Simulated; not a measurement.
# InP: one candidate of a structure search

Aim: relax a trial structure of InP and see where it ends.

Method: DFT PBE, scalar-relativistic, plane waves, PAW.

**1. The structure to begin with**

The structure is tetragonal, space group P4/mmm (No. 123). Conventional cell: a = 4.369 Å, b = 4.369 Å, c = 2.652 Å, α = 90.00°, β = 90.00°, γ = 90.00°. Around In (site symmetry 4/mmm) lie 2 In at 2.65 Å. Around P (site symmetry 4/mmm) lie 2 P at 2.65 Å.

As a file:

```cif
data_structure
_symmetry_space_group_name_H-M 'P4/mmm'
_symmetry_Int_Tables_number 123
_cell_length_a 4.3692
_cell_length_b 4.3692
_cell_length_c 2.6519
_cell_angle_alpha 90.000
_cell_angle_beta 90.000
_cell_angle_gamma 90.000
_cell_volume 50.62
loop_
_atom_site_label
_atom_site_type_symbol
_atom_site_symmetry_multiplicity
_atom_site_Wyckoff_symbol
_atom_site_fract_x
_atom_site_fract_y
_atom_site_fract_z
_atom_site_occupancy
In1 In 1 d 0.50000 0.50000 0.50000 1
P1 P 1 b 0.00000 0.00000 0.50000 1
```

The cell is invented: random cell by space group and Wyckoff sites (P4/mmm, No. 123). The dimensions are guesses.

**2. Probe: one point on a coarse mesh**

Input file input.yaml:

```yaml
crystal:
  lattice:
    - [4.36918248, 0.0, 0.0]
    - [0.0, 4.36918248, 0.0]
    - [0.0, 0.0, 2.65189271]
  atoms:
    - { symbol: In, position: [0.5, 0.5, 0.5] }
    - { symbol: P, position: [0.0, 0.0, 0.5] }
basis:
  ecutwfc: 420
kpoints:
  mp_grid: { grid: [4, 4, 6] }
hamiltonian:
  xc: pbe
scf:
  occupations: { method: gaussian, width: 0.1 }
  lower_state_search: "off"
output:
  forces: true
  stress: true
  eigenvalues: true
```

Launch:

```sh
> dft run input.yaml --threads 1 --pin off --max-ram 2560MiB --backend cpu --events-out ev --progress --plain --runs-dir out
```

Log, shortened:

```text
Warning: RAYON_NUM_THREADS=1 ignored (pool sized by the plan → 1); use --threads N
[...]
Pseudopotentials: kind: paw
Pseudopotential: In, paw, valence charge 13, recommended cutoff 420 eV (normal), In.paw
Pseudopotential: P, paw, valence charge 5, recommended cutoff 420 eV (normal), P.paw
Functional definition: PBE
[...]
Crystal: 2 atoms, lattice volume = 50.624 Å³
Basis set: ecut = 420 eV, 1009 PW (Γ), exchange–correlation on 60×60×36 points (8 copies of the dense FFT grid, shifted against one another)
Bands: 13, of which v1, the nominal top of the filled ones, is band 9 counted from 1 (8 counted from 0)
Symmetry: 16 space group operations
Space group: P4/mmm (ITA 123), of the structure as read, at distance tolerance 3.7e-5 Å
k-points: 24 of 96
[...]
SCF iter   1: F=—  HF=-6352.765162 eV  |F-HF|=—  |Δ(HF+E_count)|=         —  Δρ=4.74e-3  dr2=2.30e-2  ethr=1.77e-3  ⟨swp⟩=6.0  Hψ=1914  notcnv=0
[...]
SCF iter   7: F=-6352.756313 eV  HF=-6352.756313 eV  |F-HF|=4.91e-10  |Δ(HF+E_count)|=   1.10e-7  Δρ=1.51e-6  dr2=1.08e-9  ethr=5.56e-10  ⟨swp⟩=7.0  Hψ=1606  notcnv=0
[...]
SCF converged after 7 iterations
Free energy (F): -6352.756313 eV
[...]
E sigma→0 (E₀):  -6352.751972 eV
Entropy (-TS):   -0.008683 eV (-4.341 meV/atom)
Fermi energy:    6.776887 eV
[...]
--- Forces (eV/Å), atoms counted from 1 ---
  atom   1  In     0.00000000     0.00000000     0.00000000
  atom   2  P     -0.00000000     0.00000000     0.00000000
[...]
--- Stress (GPa, compression-positive) ---
       -8.431971       0.000000       0.000000
        0.000000      -8.431971       0.000000
        0.000000       0.000000       4.628778
  P = ⅓ Tr σ = -4.0784 GPa (-40.784 kbar)
--- Band table (eV; the first three rows and the last of 24) ---
  k-point 0: bands = ["-8.1491", "-7.2310", "-7.2155", "-6.8380", "-6.8380", "-4.3491", "1.9367", "4.5741", "4.5741", "10.6644", "11.7139", "11.7139", "13.1394"]
[...]
```

Run time: 1.4 s. Hardware: 1 thread of Arm Neoverse V1, shared host; peak memory 0.28 GiB.

The probe gives pressure -4.1 GPa, largest force 0.00 eV/Å, gap on this mesh none (metal). A cheap, loose relaxation comes first.

**3. Coarse relaxation**

Changes to input.yaml since step 2:

```diff
@@ -21 +21,6 @@
   eigenvalues: true
+relax:
+  adjacent_minimum: "off"
+  f_tol: 0.04
+  max_steps: 70
+  cell: { stress_tol: 0.4 }
```

Launch:

```sh
> dft run input.yaml --threads 1 --pin off --max-ram 2560MiB --backend cpu --events-out ev --progress --plain --runs-dir out
```

Log:

```text
Warning: RAYON_NUM_THREADS=1 ignored (pool sized by the plan → 1); use --threads N
Engine: dft, aarch64-unknown-linux-gnu
Pseudopotentials: kind: paw
Pseudopotential: In, paw, valence charge 13, recommended cutoff 420 eV (normal), In.paw
Pseudopotential: P, paw, valence charge 5, recommended cutoff 420 eV (normal), P.paw
Functional definition: PBE
  parameter kappa = 0.804
  parameter beta = 0.06672455060314922
  exchange = pbe_x(kappa = kappa, mu = beta*pi^2/3)
  correlation = pbe_c(beta = beta)
Crystal: 2 atoms, lattice volume = 50.624 Å³
Basis set: ecut = 420 eV, 1009 PW (Γ), exchange–correlation on 60×60×36 points (8 copies of the dense FFT grid, shifted against one another)
Bands: 13, of which v1, the nominal top of the filled ones, is band 9 counted from 1 (8 counted from 0)
Symmetry: 16 space group operations
Space group: P4/mmm (ITA 123), of the structure as read, at distance tolerance 3.7e-5 Å
k-points: 24 of 96
Non-local potential: In, projectors of the file, l = 0: 2, l = 1: 2, l = 2: 2, l = 3: 2
Non-local potential: P, projectors of the file, l = 0: 2, l = 1: 2, l = 2: 2
PAW form: soft (Blöchl's): semilocal exchange-correlation on the pseudo side does not see the compensation charge
PAW one-centre angular grid: In, 590 points (default); XC on 64 Gauss nodes
PAW one-centre angular grid: P, 110 points (default); XC on 64 Gauss nodes
Initial density: superposition of atomic densities (neutral atoms: chi_scale 0, normalization atom), corrected by the library's trained network
Initial wavefunctions: pseudopotential atomic-orbital guess
Functional: x = pbe(κ = 0.804, μ = 0.2195149727645171), c = pbe(β = 0.06672455060314922)
SCF iter   1: F=—  HF=-6352.765162 eV  |F-HF|=—  |Δ(HF+E_count)|=         —  Δρ=4.74e-3  dr2=2.30e-2  ethr=1.77e-3  ⟨swp⟩=6.0  Hψ=1914  notcnv=0
preconditioner: auto → none  [insulator: Δε(μ)=0.163 eV  Ē_g=14.164 eV  σ=0.100 eV  W_gap=0.52  n_scr=8 (ndim 8)  ℏωp=22.1 eV  f_vac=0.000  D(μ)=1.56/eV (n_scr^D=8)  ε∞_Penn≈3.4]
SCF iter   2: F=—  HF=-6352.757667 eV  |F-HF|=—  |Δ(HF+E_count)|=   7.50e-3  Δρ=1.95e-3  dr2=4.03e-3  ethr=1.28e-4  ⟨swp⟩=2.4  Hψ=655  notcnv=0
SCF iter   3: F=—  HF=-6352.756458 eV  |F-HF|=—  |Δ(HF+E_count)|=   1.21e-3  Δρ=8.08e-4  dr2=5.25e-4  ethr=2.24e-5  ⟨swp⟩=2.9  Hψ=531  notcnv=0
SCF iter   4: F=—  HF=-6352.756330 eV  |F-HF|=—  |Δ(HF+E_count)|=   1.29e-4  Δρ=2.73e-4  dr2=5.27e-5  ethr=2.92e-6  ⟨swp⟩=1.8  Hψ=356  notcnv=0
SCF iter   5: F=—  HF=-6352.756315 eV  |F-HF|=—  |Δ(HF+E_count)|=   1.53e-5  Δρ=8.76e-5  dr2=4.91e-6  ethr=2.93e-7  ⟨swp⟩=2.8  Hψ=557  notcnv=0
SCF iter   6: F=—  HF=-6352.756313 eV  |F-HF|=—  |Δ(HF+E_count)|=   1.42e-6  Δρ=2.17e-5  dr2=3.06e-7  ethr=2.73e-8  ⟨swp⟩=2.7  Hψ=539  notcnv=0
SCF iter   7: F=-6352.756313 eV  HF=-6352.756313 eV  |F-HF|=4.91e-10  |Δ(HF+E_count)|=   1.10e-7  Δρ=1.51e-6  dr2=1.08e-9  ethr=5.56e-10  ⟨swp⟩=7.0  Hψ=1606  notcnv=0
SCF 1 converged in 7 iterations: F = -6352.756313 eV  dr2 = 1.08e-9
relax step   1: F+E_penalty+E_count = -6352.75631299 eV  Δ(F+E_penalty+E_count) = +0.000e0 eV  max|allowed force component| = 2.258e-29 eV/Å  Δτ_max = 0.0000 Å  P = -4.078 GPa  Ω = 50.624 Å³  (7 SCF iters, dr2 threshold 1.00e-7 eV, accepted)
Crystal: 2 atoms, lattice volume = 46.544 Å³
Basis set: ecut = 420 eV, 929 PW (Γ), exchange–correlation on 60×60×36 points (8 copies of the dense FFT grid, shifted against one another)
Initial density: handed on by an earlier stage of this run
Initial wavefunctions: those handed on with the density
iter 1 solved again at ethr=8.97e-5 eV; its pass at ethr=3.10e-3 eV (dr2=1.61e-2 eV) is discarded
SCF iter   1: F=—  HF=-6353.029479 eV  |F-HF|=—  |Δ(HF+E_count)|=         —  Δρ=5.07e-3  dr2=1.66e-2  ethr=8.97e-5  ⟨swp⟩=1.8  Hψ=2484  notcnv=0
preconditioner: auto → none  [insulator: Δε(μ)=0.249 eV  Ē_g=14.355 eV  σ=0.100 eV  W_gap=0.68  n_scr=8 (ndim 8)  ℏωp=23.1 eV  f_vac=0.000  D(μ)=0.43/eV (n_scr^D=0)  ε∞_Penn≈3.6]
SCF iter   2: F=—  HF=-6353.024986 eV  |F-HF|=—  |Δ(HF+E_count)|=   4.49e-3  Δρ=1.96e-3  dr2=2.49e-3  ethr=8.97e-5  ⟨swp⟩=2.0  Hψ=371  notcnv=0
SCF iter   3: F=—  HF=-6353.024453 eV  |F-HF|=—  |Δ(HF+E_count)|=   5.32e-4  Δρ=7.17e-4  dr2=2.69e-4  ethr=1.38e-5  ⟨swp⟩=2.3  Hψ=406  notcnv=0
SCF iter   4: F=—  HF=-6353.024448 eV  |F-HF|=—  |Δ(HF+E_count)|=   5.21e-6  Δρ=4.11e-4  dr2=7.91e-5  ethr=1.49e-6  ⟨swp⟩=2.3  Hψ=518  notcnv=0
SCF iter   5: F=—  HF=-6353.024431 eV  |F-HF|=—  |Δ(HF+E_count)|=   1.69e-5  Δρ=8.64e-5  dr2=3.51e-6  ethr=4.39e-7  ⟨swp⟩=2.5  Hψ=542  notcnv=0
SCF iter   6: F=-6353.024431 eV  HF=-6353.024431 eV  |F-HF|=5.32e-9  |Δ(HF+E_count)|=   6.94e-8  Δρ=1.05e-5  dr2=5.16e-8  ethr=1.11e-9  ⟨swp⟩=5.8  Hψ=1741  notcnv=0
SCF 2 converged in 6 iterations: F = -6353.024431 eV  dr2 = 5.16e-8
relax step   2: F+E_penalty+E_count = -6353.02443128 eV  Δ(F+E_penalty+E_count) = -2.681e-1 eV  max|allowed force component| = 9.565e-30 eV/Å  Δτ_max = 0.0000 Å  P = -3.063 GPa  Ω = 46.544 Å³  energy of the carried Pulay correction = +8.366e-4 eV  (6 SCF iters, dr2 threshold 2.00e-7 eV, accepted)
Crystal: 2 atoms, lattice volume = 42.698 Å³
Basis set: ecut = 420 eV, 841 PW (Γ), exchange–correlation on 60×60×36 points (8 copies of the dense FFT grid, shifted against one another)
iter 1 solved again at ethr=5.26e-5 eV; its pass at ethr=3.10e-3 eV (dr2=9.48e-3 eV) is discarded
SCF iter   1: F=—  HF=-6353.118779 eV  |F-HF|=—  |Δ(HF+E_count)|=         —  Δρ=4.51e-3  dr2=9.69e-3  ethr=5.26e-5  ⟨swp⟩=2.0  Hψ=2582  notcnv=0
preconditioner: auto → none  [insulator: Δε(μ)=0.112 eV  Ē_g=14.666 eV  σ=0.100 eV  W_gap=0.55  n_scr=10 (ndim 8)  ℏωp=24.1 eV  f_vac=0.000  D(μ)=1.05/eV (n_scr^D=4)  ε∞_Penn≈3.7]
SCF iter   2: F=—  HF=-6353.116099 eV  |F-HF|=—  |Δ(HF+E_count)|=   2.68e-3  Δρ=1.72e-3  dr2=1.23e-3  ethr=5.26e-5  ⟨swp⟩=1.8  Hψ=362  notcnv=0
SCF iter   3: F=—  HF=-6353.115941 eV  |F-HF|=—  |Δ(HF+E_count)|=   1.57e-4  Δρ=3.75e-4  dr2=1.10e-4  ethr=6.81e-6  ⟨swp⟩=2.0  Hψ=402  notcnv=0
SCF iter   4: F=—  HF=-6353.115907 eV  |F-HF|=—  |Δ(HF+E_count)|=   3.39e-5  Δρ=1.59e-4  dr2=7.29e-6  ethr=6.13e-7  ⟨swp⟩=2.8  Hψ=535  notcnv=0
SCF iter   5: F=—  HF=-6353.115911 eV  |F-HF|=—  |Δ(HF+E_count)|=   3.37e-6  Δρ=3.14e-5  dr2=3.23e-7  ethr=4.05e-8  ⟨swp⟩=2.9  Hψ=544  notcnv=0
SCF iter   6: F=-6353.115911 eV  HF=-6353.115911 eV  |F-HF|=3.02e-9  |Δ(HF+E_count)|=   2.92e-9  Δρ=4.15e-6  dr2=6.00e-9  ethr=1.11e-9  ⟨swp⟩=6.7  Hψ=1543  notcnv=0
SCF 3 converged in 6 iterations: F = -6353.115911 eV  dr2 = 6.00e-9
relax step   3: F+E_penalty+E_count = -6353.11591082 eV  Δ(F+E_penalty+E_count) = -9.148e-2 eV  max|allowed force component| = 2.820e-29 eV/Å  Δτ_max = 0.0000 Å  P = +1.249 GPa  Ω = 42.698 Å³  energy of the carried Pulay correction = +1.693e-3 eV  (6 SCF iters, dr2 threshold 2.00e-7 eV, accepted)
Crystal: 2 atoms, lattice volume = 43.912 Å³
Basis set: ecut = 420 eV, 873 PW (Γ), exchange–correlation on 60×60×36 points (8 copies of the dense FFT grid, shifted against one another)
iter 1 solved again at ethr=1.25e-6 eV; its pass at ethr=3.10e-3 eV (dr2=2.24e-4 eV) is discarded
SCF iter   1: F=—  HF=-6353.118235 eV  |F-HF|=—  |Δ(HF+E_count)|=         —  Δρ=7.17e-4  dr2=2.32e-4  ethr=1.25e-6  ⟨swp⟩=2.5  Hψ=2488  notcnv=0
preconditioner: auto → none  [insulator: Δε(μ)=0.138 eV  Ē_g=14.551 eV  σ=0.100 eV  W_gap=0.65  n_scr=10 (ndim 8)  ℏωp=23.8 eV  f_vac=0.000  D(μ)=0.93/eV (n_scr^D=4)  ε∞_Penn≈3.7]
SCF iter   2: F=—  HF=-6353.118226 eV  |F-HF|=—  |Δ(HF+E_count)|=   8.76e-6  Δρ=3.48e-4  dr2=4.44e-5  ethr=1.25e-6  ⟨swp⟩=2.4  Hψ=437  notcnv=0
SCF iter   3: F=—  HF=-6353.118234 eV  |F-HF|=—  |Δ(HF+E_count)|=   7.97e-6  Δρ=1.41e-4  dr2=8.77e-6  ethr=2.47e-7  ⟨swp⟩=2.5  Hψ=477  notcnv=0
SCF iter   4: F=-6353.118236 eV  HF=-6353.118236 eV  |F-HF|=4.81e-8  |Δ(HF+E_count)|=   2.03e-6  Δρ=2.03e-5  dr2=1.42e-7  ethr=1.11e-9  ⟨swp⟩=5.5  Hψ=1752  notcnv=0
SCF 4 converged in 4 iterations: F = -6353.118236 eV  dr2 = 1.42e-7
relax step   4: F+E_penalty+E_count = -6353.11823610 eV  Δ(F+E_penalty+E_count) = -2.325e-3 eV  max|allowed force component| = 2.958e-31 eV/Å  Δτ_max = 0.0000 Å  P = -0.625 GPa  Ω = 43.912 Å³  energy of the carried Pulay correction = +1.399e-3 eV  (4 SCF iters, dr2 threshold 2.00e-7 eV, accepted)
Crystal: 2 atoms, lattice volume = 43.487 Å³
Basis set: ecut = 420 eV, 865 PW (Γ), exchange–correlation on 60×60×36 points (8 copies of the dense FFT grid, shifted against one another)
iter 1 solved again at ethr=1.06e-7 eV; its pass at ethr=3.10e-3 eV (dr2=1.91e-5 eV) is discarded
SCF iter   1: F=—  HF=-6353.119198 eV  |F-HF|=—  |Δ(HF+E_count)|=         —  Δρ=2.17e-4  dr2=2.06e-5  ethr=1.06e-7  ⟨swp⟩=3.5  Hψ=2346  notcnv=0
preconditioner: auto → none  [insulator: Δε(μ)=0.132 eV  Ē_g=14.587 eV  σ=0.100 eV  W_gap=0.63  n_scr=10 (ndim 8)  ℏωp=23.9 eV  f_vac=0.000  D(μ)=0.94/eV (n_scr^D=4)  ε∞_Penn≈3.7]
SCF iter   2: F=—  HF=-6353.119197 eV  |F-HF|=—  |Δ(HF+E_count)|=   1.11e-6  Δρ=1.09e-4  dr2=4.20e-6  ethr=1.06e-7  ⟨swp⟩=2.8  Hψ=527  notcnv=0
SCF iter   3: F=—  HF=-6353.119198 eV  |F-HF|=—  |Δ(HF+E_count)|=   7.53e-7  Δρ=4.47e-5  dr2=7.86e-7  ethr=2.33e-8  ⟨swp⟩=2.3  Hψ=432  notcnv=0
SCF iter   4: F=-6353.119198 eV  HF=-6353.119198 eV  |F-HF|=3.10e-9  |Δ(HF+E_count)|=   2.16e-7  Δρ=4.51e-6  dr2=6.42e-9  ethr=1.11e-9  ⟨swp⟩=6.9  Hψ=1570  notcnv=0
SCF 5 converged in 4 iterations: F = -6353.119198 eV  dr2 = 6.42e-9
relax step   5: F+E_penalty+E_count = -6353.11919792 eV  Δ(F+E_penalty+E_count) = -9.618e-4 eV  max|allowed force component| = 9.565e-30 eV/Å  Δτ_max = 0.0000 Å  P = -0.006 GPa  Ω = 43.487 Å³  energy of the carried Pulay correction = +1.502e-3 eV  (4 SCF iters, dr2 threshold 2.00e-7 eV, accepted)
Basis set: ecut = 420 eV, 865 PW (Γ), exchange–correlation on 54×54×40 points (8 copies of the dense FFT grid, shifted against one another)
Initial wavefunctions: pseudopotential atomic-orbital guess (no wavefunctions were taken with the density)
iter 1 solved again at ethr=5.94e-7 eV; its pass at ethr=3.10e-3 eV (dr2=1.07e-4 eV) is discarded
SCF iter   1: F=—  HF=-6353.118311 eV  |F-HF|=—  |Δ(HF+E_count)|=         —  Δρ=1.87e-4  dr2=2.43e-6  ethr=5.94e-7  ⟨swp⟩=3.0  Hψ=2774  notcnv=0
preconditioner: auto → none  [insulator: Δε(μ)=0.132 eV  Ē_g=14.589 eV  σ=0.100 eV  W_gap=0.63  n_scr=10 (ndim 8)  ℏωp=23.9 eV  f_vac=0.000  D(μ)=0.94/eV (n_scr^D=4)  ε∞_Penn≈3.7]
SCF iter   2: F=—  HF=-6353.118312 eV  |F-HF|=—  |Δ(HF+E_count)|=   9.43e-7  Δρ=8.82e-5  dr2=5.54e-7  ethr=1.35e-8  ⟨swp⟩=2.0  Hψ=486  notcnv=0
SCF iter   3: F=—  HF=-6353.118314 eV  |F-HF|=—  |Δ(HF+E_count)|=   1.68e-6  Δρ=1.69e-5  dr2=7.09e-8  ethr=3.08e-9  ⟨swp⟩=2.8  Hψ=529  notcnv=0
SCF iter   4: F=—  HF=-6353.118314 eV  |F-HF|=—  |Δ(HF+E_count)|=   1.34e-8  Δρ=3.98e-6  dr2=7.12e-9  ethr=3.94e-10  ⟨swp⟩=2.0  Hψ=553  notcnv=0
SCF iter   5: F=-6353.118314 eV  HF=-6353.118314 eV  |F-HF|=3.27e-10  |Δ(HF+E_count)|=  2.75e-10  Δρ=1.35e-6  dr2=2.45e-10  ethr=7.11e-12  ⟨swp⟩=6.4  Hψ=1366  notcnv=0
SCF 6 converged in 5 iterations: F = -6353.118314 eV  dr2 = 2.45e-10
relax step   6: F+E_penalty+E_count = -6353.11831357 eV  Δ(F+E_penalty+E_count) = +8.843e-4 eV  max|allowed force component| = 1.607e-29 eV/Å  Δτ_max = 0.0000 Å  P = -0.022 GPa  Ω = 43.487 Å³  stress off target by 5.12e-2 GPa  SCF on the basis re-selected at this cell (its energy is not comparable with the rows above)  (5 SCF iters)
basis re-selected at this cell: Δ(F+E_penalty+E_count) = +8.843e-4 eV, ΔP = -0.016 GPa vs the last step (what re-selecting the basis moved, of the pressure what is left beyond the Pulay correction that the steps carried, after the strain that the cell walked since its last selection, with what the two solves' SCF thresholds leave and, on support functions, any second-order correction that the steps lacked; it is no measure of the basis error at this ecutwfc). The dense FFT grid was sized anew with the basis: this SCF ran on 27×27×20 points, the steps before it on 30×30×18, so part of this shift can come from that change (see relax.cell in the input reference). This SCF's stress stands 5.12e-2 GPa from its target on what of the cell is left free (relax.cell.stress_tol is 4.00e-1 GPa) and its largest allowed force component is 1.61e-29 eV/Å (relax.f_tol is 4.00e-2 eV/Å): within both
SCF converged after 5 iterations
Free energy (F): -6353.118314 eV
Harris-Foulkes:  -6353.118314 eV  (|F-HF|=3.27e-10)
Internal energy: -6353.113613 eV  (E = F + TS)
E sigma→0 (E₀):  -6353.115963 eV
Entropy (-TS):   -0.004701 eV (-2.350 meV/atom)
Fermi energy:    8.934400 eV
--- Per-component energies (eV) ---
  E_band       = -18.360328
  E_kinetic    = 310.323029
  E_local      = -1256.807245  (includes V_loc(G=0)·N_el)
  E_nonlocal   = 400.256497
  E_hartree    = 498.156974
  E_xc         = -276.171682
  E_vxc        = -159.285718  (∫ρ·V_xc dr)
  E_paw        = -4723.081371  (= ΣΔE_a)
  E_vpaw       = -309.160966  (= ΣTr[D̂ρ^β])
  E_aug_tail   = 0.000029  (compensation charges beyond the density's cutoff)
  E_ewald      = -1305.789843
  E_smearing   = -0.004701  (= −TS)
  E_closure    = -0.000000  (closes the sum)
  Σ components = -6353.118314   (vs F -6353.118314, Δ=0.00e0)
--- Forces (eV/Å), atoms counted from 1 ---
  atom   1  In     0.00000000     0.00000000     0.00000000
  atom   2  P     -0.00000000    -0.00000000     0.00000000
  max |Σ_I F_I| component: 3.10e-29 eV/Å
--- Stress (GPa, compression-positive) ---
       -0.051155       0.000000       0.000000
        0.000000      -0.051155       0.000000
        0.000000       0.000000       0.035513
  P = ⅓ Tr σ = -0.0223 GPa (-0.223 kbar)
--- Band table (eV; the first three rows and the last of 24) ---
  k-point 0: bands = ["-5.9752", "-5.2491", "-5.2161", "-4.9058", "-4.9058", "-3.1805", "5.1663", "6.3984", "6.3984", "12.6753", "13.5186", "15.7267", "15.7267"]
  k-point 1: bands = ["-5.6901", "-5.2266", "-5.1977", "-5.0458", "-5.0458", "-2.6679", "5.6506", "6.8465", "6.8465", "10.2473", "13.1375", "16.3179", "16.3179"]
  k-point 2: bands = ["-5.3121", "-5.3121", "-5.1815", "-5.1609", "-5.1214", "-1.1979", "6.0430", "7.3476", "7.9556", "7.9556", "14.3124", "14.5002", "16.9391"]
  k-point 23: bands = ["-5.4758", "-5.4758", "-5.3079", "-5.0511", "-4.6676", "1.6105", "5.2551", "6.7259", "6.7259", "8.7796", "8.7865", "12.6819", "12.6819"]
--- Relaxed structure (5 steps of the walk, 5 accepted, 1 SCFs on fresh bases) ---
  F+E_penalty+E_count = -6353.11831357 eV   max|allowed force component| = 1.607e-29 eV/Å   (the final SCF, on the basis selected at the relaxed cell)
  cell:  # Å, volume = 43.4875 Å³
    - [3.97447456099626, 6.027924039236768e-33, 0.0]
    - [6.027924039236768e-33, 3.97447456099626, 0.0]
    - [0.0, 0.0, 2.7529899109947342]
  atoms:
    - { symbol: In, position: [0.5, 0.5, 0.5] }
    - { symbol: P, position: [5.466936965450087e-36, 5.466936965450087e-36, 0.5] }
```

Wall time 8.4 s (1 thread of Arm Neoverse V1, shared host); peak memory 0.3 GiB.

Step by step:

```
step  energy from step 1 (eV/cell)  largest force component (eV/Å)  pressure (GPa)  volume (Å³)
   1                        0.0000                          0.0000           -4.08        50.62
   2                       -0.2681                          0.0000           -3.06        46.54
   3                       -0.3596                          0.0000            1.25        42.70
   4                       -0.3619                          0.0000           -0.63        43.91
   5                       -0.3629                          0.0000           -0.01        43.49
   6                       -0.3620                          0.0000           -0.02        43.49
```

Step 1 is the start. Step 6 repeats the geometry before it on a plane-wave basis chosen anew for that cell, so its energy need not be comparable with the rows above.

|  | before | after | change |
| --- | --- | --- | --- |
| a (Å) | 4.369 | 3.974 | -9.0 % |
| b (Å) | 4.369 | 3.974 | -9.0 % |
| c (Å) | 2.652 | 2.753 | +3.8 % |
| volume (Å³/atom) | 25.31 | 21.74 | -14.1 % |
| shortest distance (Å) | 2.652 | 2.753 | +3.8 % |
| space group (0.01 Å) | P4/mmm | P4/mmm | same |

Forces and stress were held to the start's 16 operations: a distortion of lower symmetry was not tested.

(Continued in part 2 of 2.)
